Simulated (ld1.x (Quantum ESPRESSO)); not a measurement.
# A PAW potential for F, from input to tests

Task: generate the file, and judge it by its errors in other configurations, its logarithmic derivatives, its ghosts and its cutoff.

Program: ld1.x (Quantum ESPRESSO) 7.5. Reference atom: PBE, scalar-relativistic, spherical and spin-unpolarised. All values are calculated.

**1. The atom and the settings**

The settings as typed:

```json
{
 "element": "fluorine (F, Z = 9)",
 "type": "PAW",
 "frozen core": "[He]",
 "valence charge": "7",
 "reference configuration": "2s2 2p5",
 "partial waves": "2s (bound): rcut 0.45, rcutus 0.60 bohr; 2s channel at -1.1 Ry: rcut 0.45, rcutus 0.60 bohr; 2p (bound): rcut 1.55, rcutus 1.90 bohr; 2p channel at 1.25 Ry: rcut 1.55, rcutus 1.90 bohr; 3d channel at -0.1 Ry: rcut 1.60, rcutus 1.70 bohr; 3d channel at 1.9 Ry: rcut 1.60, rcutus 1.70 bohr",
 "local potential": "all-electron potential smoothed inside 0.70 bohr (lloc = -1)",
 "core correction": "not asked for",
 "augmentation charge": "BESSEL, radius 0.50 bohr"
}
```

The outer shells as boxes (Hund's rule for the drawing; the calculation is spin-unpolarised):

```
[He] core
2s [↑↓]
2p [↑↓][↑↓][↑ ]
```

An earlier all-electron run gives the scale for the radii.

All-electron outer shells of the reference configuration (PBE, scalar-relativistic, ld1.x):

```csv
shell,level (eV),outermost node (bohr),outermost maximum (bohr)
1s,-663.37,–,0.11
2s,-29.90,0.24,0.76
2p,-11.11,–,0.71
```

**2. Generation**

F.in

```
 &input
   title='F', zed=9., rel=1, dft='PBE', iswitch=3,
   config='[He] 2s2 2p5 3d-2',
   nld=3, rlderiv=2.05, eminld=-4.0, emaxld=5.0, deld=0.02
 /
 &inputp
   pseudotype=3, lpaw=.true., tm=.true., lloc=-1, rcloc=0.70,
   nlcc=.false.,
   which_augfun='BESSEL', rmatch_augfun=0.50,
   file_pseudopw='F.UPF', file_wfcaegen='ae.wfc', file_wfcncgen='nc.wfc', file_beta='beta', file_chi='chi', file_wfcusgen='us.wfc'
 /
6
2S  1  0   2.00   0.00  0.45  0.60  0.0
2S  1  0   0.00  -1.10  0.45  0.60  0.0
2P  2  1   5.00   0.00  1.55  1.90  0.0
2P  2  1   0.00   1.25  1.55  1.90  0.0
3D  3  2  -2.00  -0.10  1.60  1.70  0.0
3D  3  2  -2.00   1.90  1.60  1.70  0.0
 &test
   configts(1)='2s2 2p5'
 /
```

Launch:

```
ld1.x < F.in > F.out
```

The output, F.out (without the banner and most projector matrices):

```text
     Program LD1 v.7.5
     --------------------------- All-electron run ----------------------------

     F
     scalar relativistic calculation

     atomic number is  9.00
     dft =PBE   lsd =0 sic =0 latt =0  beta=0.20 tr2=1.0E-14
     Exchange-correlation= PBE
                           (   1   4   3   4   0   0   0)
     mesh =1105 r(mesh) =  99.76081 a.u. xmin = -7.00 dx = 0.01250
     1 Ry =  13.60569312 eV, c = 137.03599908

     n l     nl                  e(Ry)          e(Ha)          e(eV)
     1 0     1S 1( 2.00)       -48.7570       -24.3785      -663.3734
     2 0     2S 1( 2.00)        -2.1976        -1.0988       -29.8996
     2 1     2P 1( 5.00)        -0.8167        -0.4083       -11.1117

     final scf error:  6.3E-15 reached in  26 iterations

     Etot =    -199.489330 Ry,     -99.744665 Ha,   -2714.190600 eV

     Ekin =     199.322998 Ry,      99.661499 Ha,    2711.927538 eV
     Encl =    -477.724055 Ry,    -238.862027 Ha,   -6499.766885 eV
     Eh   =      99.339620 Ry,      49.669810 Ha,    1351.584389 eV
     Exc  =     -20.427893 Ry,     -10.213946 Ha,    -277.935642 eV

     normalization and overlap integrals

     s(1S/1S) =  1.000000  <r> =   0.1763  <r2> =    0.0420  r(max) =   0.1139
     s(2S/2S) =  1.000000  <r> =   1.0034  <r2> =    1.2282  r(max) =   0.7617
     s(2P/2P) =  1.000000  <r> =   1.1050  <r2> =    1.6384  r(max) =   0.7066

     ------------------------ End of All-electron run ------------------------

     --------------------- Generating PAW atomic setup --------------------

      Generating local potential from pseudized AE potential:
      Matching radius rcloc =   0.7000

      Local pseudo, rcloc= 0.707 Estimated cut-off energy=    48.44 Ry

      Computing core charge for PAW:

       r > 0.28 : true rho core
       r < 0.28 : rho core = a sin(br)/r    a=  19.28  b=   8.93

      Integrated core pseudo-charge :   0.93
      Wfc-us  2S rcutus= 0.593  Estimated cut-off energy=   118.71 Ry
      Wfc-us  2S rcutus= 0.593  Estimated cut-off energy=   120.13 Ry
      Wfc-us  2P rcutus= 1.921  Estimated cut-off energy=    22.03 Ry
      Wfc-us  2P rcutus= 1.921  Estimated cut-off energy=    44.27 Ry
      Wfc-us  3D rcutus= 1.695  Estimated cut-off energy=    35.02 Ry
      Wfc-us  3D rcutus= 1.695  Estimated cut-off energy=    36.94 Ry

     Required augmentation: BESSEL   radius:    0.500000
     Suggested rho cutoff for augmentation: 390.51 Ry

     Estimated PAW energy =  -59.076593 Ryd

     The PAW screened D coefficients
     1.69435     2.09630     0.00000     0.00000     0.00000     0.00000
     2.09630     2.59278     0.00000     0.00000     0.00000     0.00000
     0.00000     0.00000    -0.83464     0.08191     0.00000     0.00000
     0.00000     0.00000     0.08191    -1.81099     0.00000     0.00000
     0.00000     0.00000     0.00000     0.00000    -0.00225    -0.00407
     0.00000     0.00000     0.00000     0.00000    -0.00407    -0.00043

     The PAW descreened D coefficients (US)
     2.74288     3.32818     0.00000     0.00000     0.00000     0.00000
     3.32818     4.04008     0.00000     0.00000     0.00000     0.00000
     0.00000     0.00000    15.20942    -1.78977     0.00000     0.00000
     0.00000     0.00000    -1.78977   -18.80301     0.00000     0.00000
     0.00000     0.00000     0.00000     0.00000    -0.02231     0.02615
     0.00000     0.00000     0.00000     0.00000     0.02615     0.10262

     ------------------- End of pseudopotential generation -------------------

     [... the all-electron block is printed once more ...]


     Computing logarithmic derivative in   2.05761
     Computing logarithmic derivative in   2.05761
     Computing the partial wave expansion
     R is outside the sphere for l=    0 j= 0.00
     R is outside the sphere for l=    0 j= 0.00
     R is outside the sphere for l=    1 j= 0.00
     R is outside the sphere for l=    1 j= 0.00
     R is outside the sphere for l=    2 j= 0.00
     R is outside the sphere for l=    2 j= 0.00

     ---------------------- Testing the pseudopotential ----------------------

     F
     scalar relativistic calculation

     atomic number is  9.00   valence charge is  7.00
     dft = SLA  PW   PBX  PBC   lsd =0 sic =0 latt =0  beta=0.20 tr2=1.0E-14
     mesh =1105 r(mesh) =  99.76081 xmin = -7.00 dx = 0.01250

     n l     nl             e AE (Ry)        e PS (Ry)    De AE-PS (Ry)
     1 0     2S   1( 2.00)       -2.19758       -2.19764        0.00006
     2 1     2P   1( 5.00)       -0.81670       -0.81670       -0.00000

     eps = 8.1E-15  iter = 13

     Etot =    -199.489330 Ry,     -99.744665 Ha,   -2714.190600 eV
     Etotps =   -59.076726 Ry,     -29.538363 Ha,    -803.779801 eV

     Ekin =      50.391607 Ry,      25.195804 Ha,     685.612742 eV
     Encl =    -131.495778 Ry,     -65.747889 Ha,   -1789.091207 eV
     Ehrt =      42.455340 Ry,      21.227670 Ha,     577.634326 eV
     Ecxc =     -20.427894 Ry,     -10.213947 Ha,    -277.935662 eV

     ---------------------- End of pseudopotential test ----------------------
```

Wall time 1.5 s (1 thread of Neoverse-V1, shared host). This counts the later configuration tests of the new file too.

Partial waves on a coarse radial grid (AE all-electron, PS pseudo):

| r (bohr) | 2p AE | 2p PS | 2s AE | 2s PS |
| --- | --- | --- | --- | --- |
| 0.095 | 0.1278 | 0.0110 | -0.4513 | 0.0959 |
| 0.190 | 0.3504 | 0.0430 | -0.2136 | 0.2208 |
| 0.285 | 0.5555 | 0.0938 | 0.1684 | 0.3868 |
| 0.380 | 0.7118 | 0.1595 | 0.5095 | 0.5813 |
| 0.475 | 0.8174 | 0.2356 | 0.7603 | 0.7714 |
| 0.570 | 0.8784 | 0.3165 | 0.9190 | 0.9191 |
| 0.665 | 0.9037 | 0.3969 | 1.0012 | 1.0012 |
| 0.760 | 0.9027 | 0.4715 | 1.0257 | 1.0257 |
| 0.855 | 0.8833 | 0.5358 | 1.0099 | 1.0099 |
| 0.950 | 0.8517 | 0.5866 | 0.9676 | 0.9676 |
| 1.045 | 0.8124 | 0.6217 | 0.9092 | 0.9092 |
| 1.140 | 0.7687 | 0.6403 | 0.8422 | 0.8422 |
| 1.235 | 0.7231 | 0.6431 | 0.7717 | 0.7717 |
| 1.330 | 0.6771 | 0.6319 | 0.7012 | 0.7012 |
| 1.425 | 0.6317 | 0.6094 | 0.6329 | 0.6329 |
| 1.520 | 0.5877 | 0.5786 | 0.5683 | 0.5683 |
| 1.615 | 0.5457 | 0.5429 | 0.5081 | 0.5081 |
| 1.710 | 0.5057 | 0.5053 | 0.4527 | 0.4527 |
| 1.805 | 0.4680 | 0.4680 | 0.4022 | 0.4022 |
| 1.900 | 0.4327 | 0.4327 | 0.3565 | 0.3565 |
| 1.995 | 0.3997 | 0.3997 | 0.3153 | 0.3153 |
| 2.090 | 0.3689 | 0.3689 | 0.2784 | 0.2784 |
| 2.185 | 0.3404 | 0.3404 | 0.2455 | 0.2455 |
| 2.280 | 0.3139 | 0.3139 | 0.2162 | 0.2162 |
| 2.375 | 0.2893 | 0.2893 | 0.1902 | 0.1902 |
| 2.470 | 0.2666 | 0.2666 | 0.1672 | 0.1672 |

**3. Testing the new file in other configurations**

F.test.in

```
 &input
   title='F', zed=9., rel=1, dft='PBE', iswitch=2,
   config='[He] 2s2 2p5 3d-2'
 /
 &test
   file_pseudo='F.UPF', nconf=8,
   configts(1)='2s2 2p5',
   configts(2)='2s2 2p4',
   configts(3)='2s2 2p3',
   configts(4)='2s2 2p2',
   configts(5)='2s1 2p5',
   configts(6)='2s2 2p5.3',
   configts(7)='2s1 2p6',
   configts(8)='2s2 2p1'
 /
```

Launch:

```
ld1.x < F.test.in > F.test.out
```

F.test.out, the pseudopotential blocks, each with the warnings that came before it:

```text
     ---------------------- Testing the pseudopotential ----------------------

     F
     scalar relativistic calculation

     atomic number is  9.00   valence charge is  7.00
     dft =SLA  PW   PBX  PBC   lsd =0 sic =0 latt =0  beta=0.20 tr2=1.0E-14
     mesh =1105 r(mesh) =  99.76081 xmin = -7.00 dx = 0.01250

     n l     nl             e AE (Ry)        e PS (Ry)    De AE-PS (Ry)
     1 0     2S   1( 2.00)       -2.19758       -2.19764        0.00006
     2 1     2P   1( 5.00)       -0.81670       -0.81670       -0.00000

     eps = 8.2E-15  iter = 13

     Etot =    -199.489330 Ry,     -99.744665 Ha,   -2714.190600 eV
     Etotps =   -59.076726 Ry,     -29.538363 Ha,    -803.779801 eV

     Ekin =      50.391607 Ry,      25.195804 Ha,     685.612743 eV
     Encl =    -131.495778 Ry,     -65.747889 Ha,   -1789.091207 eV
     Ehrt =      42.455340 Ry,      21.227670 Ha,     577.634326 eV
     Ecxc =     -20.427894 Ry,     -10.213947 Ha,    -277.935662 eV

     ---------------------- End of pseudopotential test ----------------------

     BEWARE! Errors in PS-KS equations
     Warning: n=1, l=0 expected 0 nodes, found 1
     Warning: n=2, l=1 expected 0 nodes, found 2
     ---------------------- Testing the pseudopotential ----------------------

     F
     scalar relativistic calculation

     atomic number is  9.00   valence charge is  7.00
     dft =SLA  PW   PBX  PBC   lsd =0 sic =0 latt =0  beta=0.20 tr2=1.0E-14
     mesh =1105 r(mesh) =  99.76081 xmin = -7.00 dx = 0.01250

     n l     nl             e AE (Ry)        e PS (Ry)    De AE-PS (Ry)
     1 0     2S   1( 2.00)       -3.48292       -3.48292        0.00000
     2 1     2P   1( 4.00)       -2.08065       -2.08065        0.00000

     eps = 1.2E-28  iter =  3

     Etot =    -198.064175 Ry,     -99.032088 Ha,   -2694.800384 eV
     Etotps =   -25.881136 Ry,     -12.940568 Ha,    -352.130796 eV
     dEtot_ae =       1.425155 Ry
     dEtot_ps =      33.195590 Ry,   Delta E=     -31.770435 Ry

     Ekin =     -15.288455 Ry,      -7.644227 Ha,    -208.010021 eV
     Encl =       0.000000 Ry,       0.000000 Ha,       0.000000 eV
     Ehrt =       0.000000 Ry,       0.000000 Ha,       0.000000 eV
     Ecxc =     -10.592682 Ry,      -5.296341 Ha,    -144.120775 eV

     ---------------------- End of pseudopotential test ----------------------

     BEWARE! Errors in PS-KS equations
     ---------------------- Testing the pseudopotential ----------------------

     F
     scalar relativistic calculation

     atomic number is  9.00   valence charge is  7.00
     dft =SLA  PW   PBX  PBC   lsd =0 sic =0 latt =0  beta=0.20 tr2=1.0E-14
     mesh =1105 r(mesh) =  99.76081 xmin = -7.00 dx = 0.01250

     n l     nl             e AE (Ry)        e PS (Ry)    De AE-PS (Ry)
     1 0     2S   1( 2.00)       -4.99731      -11.08907        6.09176  !
     2 1     2P   1( 3.00)       -3.60167       -3.60167        0.00000

     eps = 6.9E-15  iter = 28

     Etot =    -195.242940 Ry,     -97.621470 Ha,   -2656.415526 eV
     Etotps =   -47.629305 Ry,     -23.814652 Ha,    -648.029704 eV
     dEtot_ae =       4.246390 Ry
     dEtot_ps =      11.447421 Ry,   Delta E=      -7.201031 Ry

     Ekin =      16.368226 Ry,       8.184113 Ha,     222.701060 eV
     Encl =     -54.974367 Ry,     -27.487184 Ha,    -747.964368 eV
     Ehrt =       4.605838 Ry,       2.302919 Ha,      62.665624 eV
     Ecxc =     -13.629002 Ry,      -6.814501 Ha,    -185.432020 eV

     ---------------------- End of pseudopotential test ----------------------

     BEWARE! Errors in PS-KS equations
     ---------------------- Testing the pseudopotential ----------------------

     F
     scalar relativistic calculation

     atomic number is  9.00   valence charge is  7.00
     dft =SLA  PW   PBX  PBC   lsd =0 sic =0 latt =0  beta=0.20 tr2=1.0E-14
     mesh =1105 r(mesh) =  99.76081 xmin = -7.00 dx = 0.01250

     n l     nl             e AE (Ry)        e PS (Ry)    De AE-PS (Ry)
     1 0     2S   1( 2.00)       -6.70364       -6.70364        0.00000
     2 1     2P   1( 2.00)       -5.34782       -5.34782        0.00000

     eps = 2.5E-30  iter =  3

     Etot =    -190.786158 Ry,     -95.393079 Ha,   -2595.777923 eV
     Etotps =   -34.695598 Ry,     -17.347799 Ha,    -472.057660 eV
     dEtot_ae =       8.703171 Ry
     dEtot_ps =      24.381128 Ry,   Delta E=     -15.677956 Ry

     Ekin =     -24.102916 Ry,     -12.051458 Ha,    -327.936884 eV
     Encl =       0.000000 Ry,       0.000000 Ha,       0.000000 eV
     Ehrt =       0.000000 Ry,       0.000000 Ha,       0.000000 eV
     Ecxc =     -10.592682 Ry,      -5.296341 Ha,    -144.120775 eV

     ---------------------- End of pseudopotential test ----------------------

     BEWARE! Errors in PS-KS equations
     ---------------------- Testing the pseudopotential ----------------------

     F
     scalar relativistic calculation

     atomic number is  9.00   valence charge is  7.00
     dft =SLA  PW   PBX  PBC   lsd =0 sic =0 latt =0  beta=0.20 tr2=1.0E-14
     mesh =1105 r(mesh) =  99.76081 xmin = -7.00 dx = 0.01250

     n l     nl             e AE (Ry)        e PS (Ry)    De AE-PS (Ry)
     1 0     2S   1( 1.00)       -3.49542       -4.71081        1.21539  !
     2 1     2P   1( 5.00)       -2.08974       -2.08974        0.00000

     eps = 1.2E-30  iter =  6

     Etot =    -196.660171 Ry,     -98.330085 Ha,   -2675.697932 eV
     Etotps =   -25.752188 Ry,     -12.876094 Ha,    -350.376366 eV
     dEtot_ae =       2.829159 Ry
     dEtot_ps =      33.324538 Ry,   Delta E=     -30.495379 Ry

     Ekin =     -15.159506 Ry,      -7.579753 Ha,    -206.255591 eV
     Encl =       0.000000 Ry,       0.000000 Ha,       0.000000 eV
     Ehrt =       0.000000 Ry,       0.000000 Ha,       0.000000 eV
     Ecxc =     -10.592682 Ry,      -5.296341 Ha,    -144.120775 eV

     ---------------------- End of pseudopotential test ----------------------

     BEWARE! Errors in PS-KS equations
     ---------------------- Testing the pseudopotential ----------------------

     F
     scalar relativistic calculation

     atomic number is  9.00   valence charge is  7.00
     dft =SLA  PW   PBX  PBC   lsd =0 sic =0 latt =0  beta=0.20 tr2=1.0E-14
     mesh =1105 r(mesh) =  99.76081 xmin = -7.00 dx = 0.01250

     n l     nl             e AE (Ry)        e PS (Ry)    De AE-PS (Ry)
     1 0     2S   1( 2.00)       -1.86725       -1.80097       -0.06628  !
     2 1     2P   1( 5.30)       -0.49676       -0.45658       -0.04019  !

     eps = 6.6E-29  iter =  8

     Etot =    -199.685554 Ry,     -99.842777 Ha,   -2716.860368 eV
     Etotps =   -16.614466 Ry,      -8.307233 Ha,    -226.051332 eV
     dEtot_ae =      -0.196224 Ry
     dEtot_ps =      42.462259 Ry,   Delta E=     -42.658484 Ry

     Ekin =      -6.021785 Ry,      -3.010892 Ha,     -81.930557 eV
     Encl =       0.000000 Ry,       0.000000 Ha,       0.000000 eV
     Ehrt =       0.000000 Ry,       0.000000 Ha,       0.000000 eV
     Ecxc =     -10.592682 Ry,      -5.296341 Ha,    -144.120775 eV

     ---------------------- End of pseudopotential test ----------------------
```

7 tests gave no usable energy difference (2s2 2p4; 2s2 2p3; 2s2 2p2; 2s1 2p5; others); the test run stopped with "negative rho".

**4. Scattering by logarithmic derivatives**

Taken from the files of the generation run. The phase is arctan(r·u′/u) with u = r·R, unwrapped, with energies in Ry. A pole is an energy at which the radial function vanishes at the test radius. The pseudo phase is shifted by a multiple of π to meet the all-electron one at the reference energy. Levels narrower than the energy grid can be missing from the poles. Left out: p, where the overlap operator is not positive , so their phases aren't trusted. The last column is the largest difference on the grid between −1 and +1 Ry.

| channel | radius (bohr) | reference (Ry) | poles AE | poles PS | window around the reference with phases within 0.05 rad (Ry) | largest difference near zero (rad) |
| --- | --- | --- | --- | --- | --- | --- |
| s | 2.06 | -2.20 | -1.93 | -1.93 | the whole range | 0.001 |
| d | 2.06 | -0.10 | none | 3.45 | below 3.3 | 0.000 |

Phases (rad) along the scan:

| E (Ry) | s AE | s PS | d AE | d PS |
| --- | --- | --- | --- | --- |
| -4.00 | 1.281 | 1.281 | 1.357 | 1.356 |
| -3.52 | 1.238 | 1.238 | 1.346 | 1.346 |
| -3.04 | 1.149 | 1.149 | 1.334 | 1.334 |
| -2.56 | 0.734 | 0.734 | 1.320 | 1.320 |
| -2.08 | -1.438 | -1.438 | 1.303 | 1.303 |
| -1.60 | -1.704 | -1.704 | 1.283 | 1.282 |
| -1.12 | -1.794 | -1.794 | 1.257 | 1.257 |
| -0.64 | -1.859 | -1.859 | 1.224 | 1.224 |
| -0.16 | -1.926 | -1.926 | 1.180 | 1.180 |
| 0.32 | -2.010 | -2.011 | 1.117 | 1.117 |
| 0.80 | -2.135 | -2.136 | 1.021 | 1.021 |
| 1.28 | -2.345 | -2.347 | 0.857 | 0.857 |
| 1.76 | -2.740 | -2.745 | 0.538 | 0.538 |
| 2.24 | -3.377 | -3.386 | -0.074 | -0.075 |
| 2.72 | -3.928 | -3.936 | -0.743 | -0.749 |
| 3.20 | -4.230 | -4.235 | -1.117 | -1.147 |
| 3.68 | -4.394 | -4.398 | -1.308 | -4.382 |
| 4.16 | -4.494 | -4.497 | -1.419 | -4.532 |
| 4.64 | -4.561 | -4.564 | -1.495 | -4.611 |

**5. Plane-wave convergence, by spherical Bessel functions**

A separate test, outside the generator: the pseudo-atom's Hamiltonian at the reference potential is diagonalised in spherical Bessel functions j_l(qr) that vanish at 20 bohr, with q² up to the cutoff.

No cutoffs are read. The overlap operator is not positive in p (lowest eigenvalue -4.194), so the test is not defined there. The ghost test is not conclusive.

**6. Outcome**

| quantity | value |
| --- | --- |
| cutoffs | not determined |
| bound ghosts | not determined |
| configuration tests | no usable energy difference |
| largest phase difference near zero energy, channels read | 0.001 rad |
| lowest eigenvalue of the overlap (Bessel basis) | -4.194 (p) |

**Reading.** The overlap operator is not positive definite in p, so a plane-wave run would break down once the basis is large enough. No cutoffs are read. Ghosts could not be judged. Near zero energy the phases of the channels with partial waves that could be evaluated agree within 0.001 rad. All of this concerns the isolated atom, not yet a solid.
